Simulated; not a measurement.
# Cr3Ge: the cost of one run

Method: DFT PBE, scalar-relativistic, plane waves, PAW.

### Step 1. Starting point

Symmetry: P6/mmm, No. 191, hexagonal system. Conventional cell: a = 3.750 Å, b = 3.750 Å, c = 3.958 Å, α = 90.00°, β = 90.00°, γ = 120.00°. Cr (site symmetry 6/mmm) has 2 Ge at 1.98 Å as nearest neighbours. Cr (site symmetry -6m2) is surrounded by 3 Ge at 2.17 Å and 3 Cr at 2.17 Å. Ge (site symmetry 6/mmm) has 8 Cr at 1.98 to 2.17 Å as nearest neighbours.

Coordinates:

```
CELL_PARAMETERS angstrom
3.75038 0.00000 0.00000
-1.87519 3.24792 0.00000
0.00000 0.00000 3.95813
ATOMIC_POSITIONS crystal
Cr 0.00000 0.00000 0.50000
Cr 0.33333 0.66667 0.00000
Cr 0.66667 0.33333 0.00000
Ge 0.00000 0.00000 0.00000
```

This is candidate A: Li3N type (P6/mmm, No. 191).

(A quick probe on a coarse mesh, which set the mesh and smearing, is not shown.)

### Step 3. A loose first relaxation (candidate A)

input.yaml

```yaml
crystal:
  lattice:
    - [3.7503780274, 0.0, 0.0]
    - [-1.8751890137, 3.2479226456, 0.0]
    - [0.0, 0.0, 3.9581348272]
  atoms:
    - { symbol: Cr, position: [0.0, 0.0, 0.5], spin: 1.61 }
    - { symbol: Cr, position: [0.3333333333, 0.6666666667, 0.0] }
    - { symbol: Cr, position: [0.6666666667, 0.3333333333, 0.0] }
    - { symbol: Ge, position: [0.0, 0.0, 0.0] }
basis:
  ecutwfc: 420
kpoints:
  mp_grid: { grid: [6, 6, 4] }
hamiltonian:
  xc: pbe
scf:
  occupations: { method: gaussian, width: 0.1 }
  lower_state_search: "off"
output:
  forces: true
  stress: true
  eigenvalues: true
  populations: true
magnetization:
  spin_polarized: true
relax:
  adjacent_minimum: "off"
  f_tol: 0.04
  max_steps: 70
  cell: { stress_tol: 0.4 }
```

Run with:

```console
> dft run input.yaml --threads 1 --pin off --max-ram 2560MiB --backend cpu --events-out ev --progress --plain --runs-dir out
```

**Question.** How long does this run take on 1 thread of Intel Xeon Platinum 8259CL at 2.50GHz (Skylake/Cascade Lake), shared host, and how much memory does it need?

About 2 min, with a peak of 0.48 GiB.
